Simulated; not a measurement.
# RuCl2 (element-swapped structure): how the settings move a single-point run, part 2 of 2

Question: which choices in the input matter for RuCl2 (element-swapped structure)?

Reference level DFT r2SCAN, plane waves, PAW, scalar-relativistic, no spin polarisation. The steps go on from the part before.

### 4 Changed: occupations.width 0.3, scf.algorithm direct_min, pseudopotentials.kind nc, pseudopotentials.accuracy standard

Contents of input.yaml:

```yaml
crystal:
  lattice:
    - [1.81505287, 3.14376235, 0.0]
    - [-1.81505287, 3.14376235, 0.0]
    - [0.0, 0.0, 5.80715536]
  atoms:
    - { symbol: Ru, position: [0.0, 0.0, 0.0] }
    - { symbol: Cl, position: [0.33333, 0.33334, 0.239] }
    - { symbol: Cl, position: [0.66667, 0.66666, 0.761] }
  symmetry: { tolerance: 0.0003 }
kpoints:
  mp_grid: { grid: [6, 6, 3], shift: [0, 0, 0] }
magnetization:
  spin_polarized: false
scf:
  occupations: { method: fermi_dirac, width: 0.3 }
  algorithm: direct_min
hamiltonian:
  pseudopotentials: { kind: nc, accuracy: standard }
  xc: r2scan
basis:
  ecutwfc: 500
output:
  forces: true
  stress: true
  eigenvalues: true
```

The run is started by

```sh
$ dft run input.yaml --threads 1 --pin off --max-ram 2560MiB --backend cpu --events-out ev --progress --plain --runs-dir out
```

The log of the run:

```text
Warning: the atoms were moved onto the symmetric positions of the space group found under crystal.symmetry.tolerance 3.0e-4 (fractional; no operation is sought that the atoms, as they stand in a round, miss by more than twice it, and no atom is moved by as much as it), and the run uses the moved positions. Before a round's move an operation carried an atom to 3.63e-5 Å from where it should land, the largest such distance. Atom 1 (counting from 0) moved farthest, by 2.10e-5 Å; the longest move in fractions of the cell, of whichever atom, is 0.02 of the tolerance, in 1 round. To run the atoms as typed, lower crystal.symmetry.tolerance until the operations that they miss are no longer found, or set crystal.symmetry.detect: false (a key that needs symmetry detection or time reversal refuses this as the deck is read). The positions used, in the order of the run's atom list: position: [0.0, 0.0, 0.0]; position: [0.33333333333333337, 0.33333333333333337, 0.239]; position: [0.6666666666666666, 0.6666666666666666, 0.761]; The lattice was moved too: crystal.lattice misses the space group found at crystal.symmetry.tolerance 3.0e-4 in a digit that the deck types, which is why this is a warning: making the lattice exact moves one of its numbers by a whole unit of that number's last typed decimal, or more. The operation that it misses by the most changes a squared length by the fraction 7.93e-7. The run uses the lattice that is a stretch of the typed one, with no rotation, onto the one that keeps every operation to a double's rounding (on a very oblique basis the stretch itself rounds by more); the deck's lattice vector that moved farthest moved by 8.31e-7 Å. To run the lattice as typed, set crystal.symmetry.tolerance under 7.92e-7, the least fraction by which an operation that the lattice misses changes a squared length (the same key also sets how far an atom may lie from its image, so lowering it can lose operations that the atoms keep only within it), or set crystal.symmetry.detect: false, as for the atoms. crystal.lattice made exact, in Å and degrees: [[1.8150524545204028, 3.1437630696319365, 0.0], [-1.8150524545204028, 3.1437630696319365, 0.0], [0.0, 0.0, 5.80715536]]. Pasted over the deck's crystal.lattice, beside positions in fractional coordinates, it runs the same cell (given as lengths and angles, that cell in the form's own orientation, a rigid turn of the misfit's size from the one run here, for which a checkpoint.post_process_only pass over this run's state can be refused: where this run relaxes nothing, give such a pass this deck's own crystal.lattice, as typed; behind a relaxation, as crystal.lattice, the state's own cell, identity.cell in its checkpoint.json), and a matrix so pasted ends this notice, except on a very skew basis of the lattice, where the rounding of the pasted numbers themselves can read as a misfit: the cell is then moved again, and that move is told again. The lattice as run is in this notice's lattice.as_run_ang field (Run.prep()["deck_notices"] in Python, the deck_notice line of an events file, deck_notices of dft run --dry-run=json, or deck_notices in record.json in the deck's checkpoint.write directory).
Warning: basis.ecutwfc = 500 eV is below the records' recommended 1142.878222 eV, and the density's cutoff is lower with it unless basis.ecutrho_ratio is high enough to keep the records' density cutoff: compare with a run at a higher cutoff
Warning: hamiltonian.xc reads the kinetic-energy density τ on the library's norm-conserving files, and those of Ru, Cl were made for PBE. This build holds files of Ru, Cl that were made for r²SCAN, which a deck under this functional can read where it names no table (hamiltonian.pseudopotentials.accuracy or source), types no xc_functional and has no exact exchange, max_exx_coeff or level of output.embedding that keeps them out. To compare such runs, type hamiltonian.pseudopotentials: {kind: paw, frozen_core: stored} on both or, where PAW refuses one, {kind: nc, accuracy: standard}
Warning: RAYON_NUM_THREADS=1 ignored (pool sized by the plan → 1); use --threads N
band count auto-derived: 21 (N_el = 30.0; filled up to band 15; 19 by the electrons, moments and atoms)
Engine: dft, x86_64-unknown-linux-gnu
Pseudopotentials: kind: nc
Pseudopotential: Ru, nc, valence charge 16, recommended cutoff 1142.878222 eV (normal), Ru.nc.paw (PseudoDojo's, or run here from an input of PseudoDojo's; its table is named by hamiltonian.pseudopotentials.accuracy)
Pseudopotential: Cl, nc, valence charge 7, recommended cutoff 789.130201 eV (normal), Cl.nc.paw (PseudoDojo's, or run here from an input of PseudoDojo's; its table is named by hamiltonian.pseudopotentials.accuracy)
Functional definition: r2SCAN
  parameter k0 = 0.174
  parameter k1 = 0.065
  parameter a1 = 4.9479
  exchange = r2scan_x(k0 = k0, k1 = k1, a1 = a1)
  correlation = r2scan_c
Crystal: 3 atoms, lattice volume = 66.272 Å³
Basis set: ecut = 500 eV, 1725 PW (Γ), exchange–correlation on 108×108×180 points (64 copies of the dense FFT grid, shifted against one another)
Bands: 21, of which v1, the nominal top of the filled ones, is band 15 counted from 1 (14 counted from 0)
Symmetry: 12 space group operations
Space group: P-3m1 (ITA 164), of the structure as read, at distance tolerance 1.2e-3 Å
k-points: 17 of 108
Non-local potential: Ru, projectors of the file, l = 0: 2, l = 1: 2, l = 2: 2
Non-local potential: Cl, projectors of the file, l = 0: 2, l = 1: 2, l = 2: 2
Initial density: superposition of atomic densities (chi_scale 0.1, normalization cell, long waves kept (reshape's long-wave potential 0.12 eV rms))
Initial wavefunctions: pseudopotential atomic-orbital guess
Functional: x = r2scan, c = r2scan; τ floored in thin density (d = 2e-4 eV/Å³)
iter 1 solved again at ethr=2.14e-2 eV; its pass at ethr=1.00e-1 eV (dr2=6.42e0 eV) is discarded
SCF iter   1: F=—  HF=-3676.864445 eV  |F-HF|=—  |Δ(HF+E_count)|=         —  Δρ=9.79e-2  dr2=6.45e0  dr2_τ=1.76e0  ethr=2.14e-2  ⟨swp⟩=2.8  Hψ=1885  notcnv=0
preconditioner: auto → LDOS  [insulator: Δε(μ)=1.222 eV  Ē_g=11.488 eV  σ=0.300 eV  W_gap=0.77  n_scr=22 (ndim 8)  ℏωp=21.4 eV  f_vac=0.061  D(μ)=1.09/eV (n_scr^D=2)  ε∞_Penn≈4.5  β→1.0]
SCF iter   2: F=—  HF=-3676.952383 eV  |F-HF|=—  |Δ(HF+E_count)|=   8.79e-2  Δρ=4.59e-2  dr2=3.61e0  dr2_τ=8.94e-1  ethr=2.14e-2  ⟨swp⟩=4.5  Hψ=1002  notcnv=0  defer=5
iter 3 solved again at ethr=4.66e-5 eV; its pass at ethr=1.20e-2 eV (dr2=1.40e-2 eV) is discarded
SCF iter   3: F=—  HF=-3676.198246 eV  |F-HF|=—  |Δ(HF+E_count)|=   7.54e-1  Δρ=4.58e-3  dr2=1.83e-2  dr2_τ=4.19e-3  ethr=4.66e-5  ⟨swp⟩=4.0  Hψ=1668  notcnv=0
SCF iter   4: F=—  HF=-3676.193684 eV  |F-HF|=—  |Δ(HF+E_count)|=   4.56e-3  Δρ=3.21e-4  dr2=3.82e-5  dr2_τ=1.37e-5  ethr=4.66e-5  ⟨swp⟩=2.1  Hψ=652  notcnv=0
SCF iter   5: F=—  HF=-3676.193711 eV  |F-HF|=—  |Δ(HF+E_count)|=   2.67e-5  Δρ=9.66e-5  dr2=4.21e-6  dr2_τ=4.31e-6  ethr=1.27e-7  ⟨swp⟩=4.1  Hψ=1054  notcnv=0
SCF iter   6: F=—  HF=-3676.193710 eV  |F-HF|=—  |Δ(HF+E_count)|=   6.69e-7  Δρ=3.82e-5  dr2=1.77e-6  dr2_τ=2.74e-7  ethr=1.40e-8  ⟨swp⟩=3.0  Hψ=858  notcnv=0
SCF iter   7: F=—  HF=-3676.193709 eV  |F-HF|=—  |Δ(HF+E_count)|=   5.39e-7  Δρ=8.16e-6  dr2=5.99e-8  dr2_τ=3.16e-8  ethr=5.91e-9  ⟨swp⟩=2.0  Hψ=646  notcnv=0
SCF iter   8: F=-3676.193709 eV  HF=-3676.193709 eV  |F-HF|=2.01e-10  |Δ(HF+E_count)|=   8.20e-9  Δρ=8.11e-7  dr2=2.93e-10  dr2_τ=3.44e-10  ethr=2.00e-10  ⟨swp⟩=3.8  Hψ=792  notcnv=0
SCF 1 converged in 8 iterations: F = -3676.193709 eV  dr2 = 2.93e-10
  Residual-converged pass: ⟨swp⟩=4.0  Hψ=878  notcnv=0  max |occ|·‖R‖ = 6.5e-6 eV (tolerance 6.7e-6 eV)  dr2=3.17e-10  dr2_τ=2.48e-10  max |Δocc| = 1.3e-9
SCF converged after 8 iterations
Stability not checked: this state was not tested for a lower state beside it, because a direct minimisation reached the state, and no test of it is asked (direct_minimisation; see scf.lower_state_search)
Free energy (F): -3676.193709 eV
Harris-Foulkes:  -3676.193709 eV  (|F-HF|=2.01e-10)
Internal energy: -3675.690758 eV  (E = F + TS)
E sigma→0 (E₀):  -3675.942234 eV
Entropy (-TS):   -0.502951 eV (-167.650 meV/atom)
Fermi energy:    7.735207 eV
--- Per-component energies (eV) ---
  E_band       = -326.523593
  E_kinetic    = 1188.344264
  E_local      = -3495.957026  (includes V_loc(G=0)·N_el)
  E_nonlocal   = 339.072230
  E_hartree    = 1134.293239
  E_xc         = -746.420358
  E_vxc        = -666.861272  (∫ρ·V_xc dr)
  E_vtau       = 40.291955  (kinetic-family band-sum trace: ∫τ·v_τ [+ j·A + Jᵃ·Aᵃ] dr)
  E_ewald      = -2095.023107
  E_smearing   = -0.502951  (= −TS)
  E_closure    = 0.000000  (closes the sum)
  Σ components = -3676.193709   (vs F -3676.193709, Δ=0.00e0)
--- Forces (eV/Å), atoms counted from 1 ---
  atom   1  Ru     0.00000000     0.00000000     0.00000000
  atom   2  Cl    -0.00000000     0.00000000    -1.10880930
  atom   3  Cl     0.00000000    -0.00000000     1.10880930
  max |Σ_I F_I| component: 1.05e-29 eV/Å
--- Stress (GPa, compression-positive) ---
       -6.648987      -0.000000      -0.000000
       -0.000000      -6.648987      -0.000000
       -0.000000       0.000000      -7.262755
  P = ⅓ Tr σ = -6.8536 GPa (-68.536 kbar)
--- Band table (eV; the first three rows and the last of 17) ---
  k-point 0: bands = ["-66.9970", "-36.8931", "-36.8795", "-36.8795", "-10.3286", "-9.5093", "0.7514", "2.0087", "2.0087", "3.8989", "3.8989", "4.1231", "6.0604", "6.0604", "6.5918", "8.5613", "8.5613", "11.1498", "12.7218", "16.6519", "16.6519"]
  k-point 1: bands = ["-66.9372", "-36.8870", "-36.8753", "-36.8753", "-10.2143", "-9.6488", "1.2553", "2.0423", "2.0423", "3.2696", "3.8310", "3.8310", "6.0704", "6.0704", "6.7127", "8.6718", "8.6718", "12.1421", "12.8964", "16.4313", "16.6138"]
  k-point 2: bands = ["-66.9058", "-36.8880", "-36.8772", "-36.8747", "-10.1752", "-9.5072", "1.0316", "1.8360", "2.0994", "2.9096", "3.5337", "4.0096", "6.1486", "6.4208", "6.7587", "8.4764", "8.5574", "12.1518", "13.8127", "15.8870", "16.9404"]
  k-point 16: bands = ["-66.8821", "-36.8937", "-36.8937", "-36.8813", "-9.5443", "-9.5443", "1.4409", "1.4409", "1.5328", "2.5379", "2.6547", "2.6547", "6.4737", "6.8457", "6.8457", "8.7531", "8.7531", "14.4230", "15.2101", "15.2101", "15.3919"]
```

It took 5.8 s on 1 thread, shared host; peak memory 0.43 GiB.

Total energies don't compare across a change of potentials; the pressure goes from -7.8 to -6.9 GPa, the gap on the mesh goes from 1.41 to 1.26 eV and the largest force goes from 1.33 to 1.11 eV/Å. The smearing changed too. The cutoff is far under what these potentials recommend, so these values carry a basis error that can be large. Cost: 8 SCF cycles against 7, 5.8 s against 1.7 s.

### 5 Changed: symmetry.detect false, dr2_threshold 1.0e-06, tolerance left out

Contents of input.yaml:

```yaml
crystal:
  lattice:
    - [1.81505287, 3.14376235, 0.0]
    - [-1.81505287, 3.14376235, 0.0]
    - [0.0, 0.0, 5.80715536]
  atoms:
    - { symbol: Ru, position: [0.0, 0.0, 0.0] }
    - { symbol: Cl, position: [0.33333, 0.33334, 0.239] }
    - { symbol: Cl, position: [0.66667, 0.66666, 0.761] }
  symmetry: { detect: false }
kpoints:
  mp_grid: { grid: [6, 6, 3], shift: [0, 0, 0] }
magnetization:
  spin_polarized: false
scf:
  occupations: { method: fermi_dirac }
  convergence: { dr2_threshold: 1.0e-06 }
hamiltonian:
  pseudopotentials: { kind: paw }
  xc: r2scan
basis:
  ecutwfc: 500
output:
  forces: true
  stress: true
  eigenvalues: true
  write_density: true
  write_potential: true
  elf: true
  volumetric_format: npy
```

The run is started by

```sh
$ dft run input.yaml --threads 1 --pin off --max-ram 2560MiB --backend cpu --events-out ev --progress --plain --runs-dir out
```

The log of the run, shortened:

```text
Warning: scf.convergence.dr2_threshold = 1e-6 eV is looser than this run's default, which is 1e-7 eV or tighter. The error in the forces grows as the threshold's square root, so leave the key out unless less accurate forces are enough
Warning: output.stress: scf.convergence.dr2_threshold = 1e-6 eV is looser than the 3e-10 eV advised for a printed stress (1e-10 eV for each atom of the cell: 3). What an SCF threshold leaves in a stress goes as its square root, and in the free energy as the threshold itself, and one [...]
Warning: RAYON_NUM_THREADS=1 ignored (pool sized by the plan → 1); use --threads N
[...]
Pseudopotentials: kind: paw
Pseudopotential: Ru, paw, valence charge 16, recommended cutoff 500 eV (meta_gga), Ru.paw
Pseudopotential: Cl, paw, valence charge 7, recommended cutoff 500 eV (meta_gga), Cl.paw
Functional definition: r2SCAN
[...]
Crystal: 3 atoms, lattice volume = 66.272 Å³
Basis set: ecut = 500 eV, 1725 PW (Γ), exchange–correlation on 108×108×180 points (64 copies of the dense FFT grid, shifted against one another)
Bands: 19, of which v1, the nominal top of the filled ones, is band 15 counted from 1 (14 counted from 0)
Symmetry: 1 space group operations
k-points: 56 of 108 (time reversal used)
[...]
SCF iter   1: F=—  HF=-8059.119247 eV  |F-HF|=—  |Δ(HF+E_count)|=         —  Δρ=1.13e-2  dr2=3.88e-2  dr2_τ=1.74e-1  ethr=1.77e-3  ⟨swp⟩=5.3  Hψ=5089  notcnv=0
[...]
SCF iter   6: F=-8059.176425 eV  HF=-8059.176425 eV  |F-HF|=3.52e-7  |Δ(HF+E_count)|=   4.68e-6  Δρ=3.03e-5  dr2=5.84e-7  dr2_τ=4.62e-8  ethr=3.33e-9  ⟨swp⟩=8.6  Hψ=8647  notcnv=0
[...]
SCF converged after 6 iterations
Free energy (F): -8059.176425 eV
[...]
E sigma→0 (E₀):  -8059.175827 eV
Entropy (-TS):   -0.001195 eV (-0.398 meV/atom)
Fermi energy:    7.748085 eV
[...]
--- Forces (eV/Å), atoms counted from 1 ---
  atom   1  Ru     0.00000041     0.00000014     0.00000149
  atom   2  Cl     0.00008825    -0.00004970    -1.32525127
  atom   3  Cl    -0.00008849     0.00005005     1.32524880
[...]
--- Stress (GPa, compression-positive) ---
       -7.377309      -0.000232       0.000546
       -0.000232      -7.377541      -0.000306
        0.000546      -0.000305      -8.503310
  P = ⅓ Tr σ = -7.7527 GPa (-77.527 kbar)
--- Band table (eV; the first three rows and the last of 56) ---
  k-point 0: bands = ["-66.8851", "-36.1400", "-36.1232", "-36.1232", "-10.3020", "-9.4591", "0.7098", "2.0314", "2.0314", "3.8887", "3.8887", "4.1115", "6.0742", "6.0743", "6.5963", "8.6814", "8.6815", "11.1853", "12.7391"]
[...]
```

It took 7.6 s on 1 thread of an x86-64 CPU, shared host; peak memory 0.56 GiB.

With the changed use of symmetry and convergence setting the energy agrees within 0.5 meV/atom.

### 6 Changed: symmetry.detect false, dr2_threshold 1.0e-08, tolerance left out

Contents of input.yaml:

```yaml
crystal:
  lattice:
    - [1.81505287, 3.14376235, 0.0]
    - [-1.81505287, 3.14376235, 0.0]
    - [0.0, 0.0, 5.80715536]
  atoms:
    - { symbol: Ru, position: [0.0, 0.0, 0.0] }
    - { symbol: Cl, position: [0.33333, 0.33334, 0.239] }
    - { symbol: Cl, position: [0.66667, 0.66666, 0.761] }
  symmetry: { detect: false }
kpoints:
  mp_grid: { grid: [6, 6, 3], shift: [0, 0, 0] }
magnetization:
  spin_polarized: false
scf:
  occupations: { method: fermi_dirac }
  convergence: { dr2_threshold: 1.0e-08 }
hamiltonian:
  pseudopotentials: { kind: paw }
  xc: r2scan
basis:
  ecutwfc: 500
output:
  forces: true
  stress: true
  eigenvalues: true
```

The run is started by

```sh
$ dft run input.yaml --threads 1 --pin off --max-ram 2560MiB --backend cpu --events-out ev --progress --plain --runs-dir out
```

The log of the run, shortened:

```text
Warning: output.stress: scf.convergence.dr2_threshold = 1e-8 eV is looser than the 3e-10 eV advised for a printed stress (1e-10 eV for each atom of the cell: 3). What an SCF threshold leaves in a stress goes as its square root, and in the free energy as the threshold itself, and one [...]
Warning: RAYON_NUM_THREADS=1 ignored (pool sized by the plan → 1); use --threads N
[...]
Pseudopotentials: kind: paw
Pseudopotential: Ru, paw, valence charge 16, recommended cutoff 500 eV (meta_gga), Ru.paw
Pseudopotential: Cl, paw, valence charge 7, recommended cutoff 500 eV (meta_gga), Cl.paw
Functional definition: r2SCAN
[...]
Crystal: 3 atoms, lattice volume = 66.272 Å³
Basis set: ecut = 500 eV, 1725 PW (Γ), exchange–correlation on 108×108×180 points (64 copies of the dense FFT grid, shifted against one another)
Bands: 19, of which v1, the nominal top of the filled ones, is band 15 counted from 1 (14 counted from 0)
Symmetry: 1 space group operations
k-points: 56 of 108 (time reversal used)
[...]
SCF iter   1: F=—  HF=-8059.119247 eV  |F-HF|=—  |Δ(HF+E_count)|=         —  Δρ=1.13e-2  dr2=3.88e-2  dr2_τ=1.74e-1  ethr=1.77e-3  ⟨swp⟩=5.3  Hψ=5089  notcnv=0
[...]
SCF iter   8: F=-8059.176425 eV  HF=-8059.176425 eV  |F-HF|=8.22e-10  |Δ(HF+E_count)|=   2.18e-8  Δρ=1.64e-6  dr2=1.53e-9  dr2_τ=1.24e-10  ethr=3.33e-11  ⟨swp⟩=4.1  Hψ=3845  notcnv=0
[...]
SCF converged after 8 iterations
Free energy (F): -8059.176425 eV
[...]
E sigma→0 (E₀):  -8059.175827 eV
Entropy (-TS):   -0.001195 eV (-0.398 meV/atom)
Fermi energy:    7.748096 eV
[...]
--- Forces (eV/Å), atoms counted from 1 ---
  atom   1  Ru    -0.00000002     0.00000001     0.00000054
  atom   2  Cl     0.00008863    -0.00005020    -1.32550694
  atom   3  Cl    -0.00008859     0.00005023     1.32550615
[...]
--- Stress (GPa, compression-positive) ---
       -7.377244      -0.000234       0.000547
       -0.000234      -7.377476      -0.000308
        0.000547      -0.000306      -8.501949
  P = ⅓ Tr σ = -7.7522 GPa (-77.522 kbar)
--- Band table (eV; the first three rows and the last of 56) ---
  k-point 0: bands = ["-66.8849", "-36.1397", "-36.1230", "-36.1230", "-10.3024", "-9.4595", "0.7096", "2.0311", "2.0311", "3.8883", "3.8884", "4.1113", "6.0742", "6.0743", "6.5963", "8.6814", "8.6814", "11.1848", "12.7389"]
[...]
```

Run time: 6 s. Hardware: 1 thread of an x86-64 CPU, shared host; peak memory 0.57 GiB.

The changed use of symmetry and convergence setting doesn't alter the result here (within 0.5 meV/atom). Cost: 8 SCF cycles against 7.

### 7 Side by side

The summary covers parts 1 to 2.

```
                                                                                                             run     ending        energy change  pressure (GPa)  gap (eV)  force (eV/Å)  cycles   time
                                                                                                       reference  converged                    0            -7.8      1.41          1.33       7  1.7 s
                                       1: mp_grid.grid [3, 3, 2], occupations.width 0.025, preconditioner kerker  converged  -4.4 meV/atom (σ→0)            -7.9      1.67          1.30       8  1.2 s
2: occupations.width 0.3, scf.algorithm direct_min, pseudopotentials.kind nc, pseudopotentials.accuracy standard  converged       not comparable            -6.9      1.26          1.11       8  5.8 s
                                             3: symmetry.detect false, dr2_threshold 1.0e-06, tolerance left out  converged         0.0 meV/atom            -7.8      1.41          1.33       6  7.6 s
                                             4: symmetry.detect false, dr2_threshold 1.0e-08, tolerance left out  converged         0.0 meV/atom            -7.8      1.40          1.33       8    6 s
```

Times don't compare one to one where runs were asked for different outputs or read a saved state (see the inputs); cycles may leave out searches for a lower state.

Residual by cycle in the longest SCF loop of each run; runs are numbered as in the table. The quantity is the density residual dr2, in eV.

```
cycle  reference    run 1    run 2    run 3    run 4
    1     0.0389   0.0375     6.45   0.0388   0.0388
    2    0.00826   0.0125     3.61  0.00828  0.00828
    3    0.00271  0.00314   0.0183  0.00271  0.00271
    4     6.3e-5   6.0e-4   3.8e-5   6.3e-5   6.3e-5
    5     1.7e-5   1.4e-4   4.2e-6   1.7e-5   1.7e-5
    6     5.7e-7   7.0e-6   1.8e-6   5.8e-7   5.7e-7
    7     2.0e-8   3.9e-7   6.0e-8        -   1.9e-8
    8          -   4.2e-8  2.9e-10        -   1.5e-9
```

Run 2 ran under the cutoff that the potentials recommend, as the log warns, so basis error is mixed into its values, and swamps them where the cutoff is far short.

Caveats on the reference run: the structure is made up and not relaxed.

These are semilocal Kohn-Sham gaps, which aren't the measured quantity. Such gaps usually fall short of the measured ones.
